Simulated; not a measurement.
# Zn2SeS: the cost of one run

Program: an electronic-structure code. Level of theory: DFT PBE, scalar-relativistic, plane waves, PAW. These are calculated values, not measurements.

2 further runs of the same task are left out: 1 that didn't finish, 1 set aside as unsound or not needed.

**1. The structure to begin with**

It takes space group Cmmm (No. 65, orthorhombic). The conventional cell has a = 4.253 Å, b = 6.344 Å, c = 6.393 Å, α = 90.00°, β = 90.00°, γ = 90.00°. Zn (site symmetry mm2) has 1 Se at 1.51 Å and 1 S at 1.69 Å as nearest neighbours. Se (site symmetry mmm) is surrounded by 2 Zn at 1.51 Å. Around S (site symmetry mmm) lie 2 Zn at 1.69 Å.

Structure file:

```xyz
4
Lattice="2.1265 -3.1718 0.0000 2.1265 3.1718 0.0000 0.0000 0.0000 6.3928" Properties=species:S:1:pos:R:3 pbc="T T T"
Zn    2.1265    0.0000    4.8864
Zn    2.1265    0.0000    1.5064
Se    2.1265    0.0000    0.0000
S     2.1265    0.0000    3.1964
```

A structure generator made this guess: random cell by space group and Wyckoff sites (Cmmm, No. 65). Its size is a rough estimate.

**2. Probe: one point on a coarse mesh**

Contents of input.yaml:

```yaml
crystal:
  lattice:
    - [2.12648603, -3.17175042, 0.0]
    - [2.12648603, 3.17175042, 0.0]
    - [0.0, 0.0, 6.39283998]
  atoms:
    - { symbol: Zn, position: [0.5, 0.5, 0.76435644] }
    - { symbol: Zn, position: [0.5, 0.5, 0.23564356] }
    - { symbol: Se, position: [0.5, 0.5, 0.0] }
    - { symbol: S, position: [0.5, 0.5, 0.5] }
basis:
  ecutwfc: 420
kpoints:
  mp_grid: { grid: [6, 6, 4] }
hamiltonian:
  xc: pbe
scf:
  occupations: { method: gaussian, width: 0.1 }
  lower_state_search: "off"
output:
  forces: true
  stress: true
  eigenvalues: true
```

On the command line:

```
$ dft run input.yaml --threads 1 --pin off --max-ram 2560MiB --backend cpu --events-out ev --progress --plain --runs-dir out
```

Q: Estimate wall time and peak memory on 1 thread of Intel Xeon Platinum 8488C (Sapphire Rapids), shared host.

About 4.3 s, with a peak of 0.43 GiB.
